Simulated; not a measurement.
C₂H₆GeO₂, SMILES [GeH3][O]C1CO1: vertical energies of changing the electron count, run with the Python package of the program (0.2.0).

Input file `c2h6geo2.xyz`:
```text
11

Ge   -1.54120    0.36640    0.69080
O     0.16910    0.70020    0.85460
C     0.77300   -0.38560    0.23420
C     1.39260   -0.12330   -1.11980
O     2.16310   -0.09610   -0.00720
H    -2.37100    1.61100    1.30260
H    -1.92520    0.29950   -0.82040
H    -1.94010   -0.88300    1.40240
H     0.69410   -1.39310    0.71100
H     1.14780    0.88030   -1.51330
H     1.50330   -1.03350   -1.71420
```

`ip_c2h6geo2.py`
```python
"""Vertical ionisation energy of C2H6GeO2."""

import dft as az


def energy(molecule, charge=0, unpaired=0):
    calc = molecule.calculation().basis(gaussian="cc-pVDZ").functional("pbe", dispersion="d3bj")
    if charge:
        calc = calc.charge(charge)
    if unpaired:
        calc = calc.spin("collinear", total=unpaired)
    report = calc.run(threads=1).report
    if report["published_state_doubts"]:
        print("  doubts:", report["published_state_doubts"])
    return report["free_energy_ev"]

mol = az.Crystal.molecule_from_extxyz("c2h6geo2.xyz")

# total-energy differences at one geometry
parent = energy(mol, 0, 0)
cation = energy(mol, 1, 1)
print(f"E(N)   = {parent:.5f} eV")
print(f"E(N-1) = {cation:.5f} eV  (1 unpaired)")
print(f"vertical ionisation energy {cation - parent:.3f} eV")
```

What does it cost to change the electron count at this fixed geometry?

At this unrelaxed geometry removing an electron costs 9.34 eV.

What the script printed:

```console
$ python ip_c2h6geo2.py
E(N)   = -62765.93828 eV
E(N-1) = -62756.59838 eV  (1 unpaired)
vertical ionisation energy 9.340 eV
```

These settings explore the input space; basis and method may be short of convergence. The geometry is a force-field or estimated start, not a minimum of this method, and the basis set is short of its limit. All parts are taken at fixed geometry, without zero-point energy. At an unrelaxed start these energies can be a whole eV from those at the minimum, and a small affinity can change sign. Run time: 36 s on 1 thread of Arm Neoverse N1, on a shared host, peak memory 0.28 GiB.
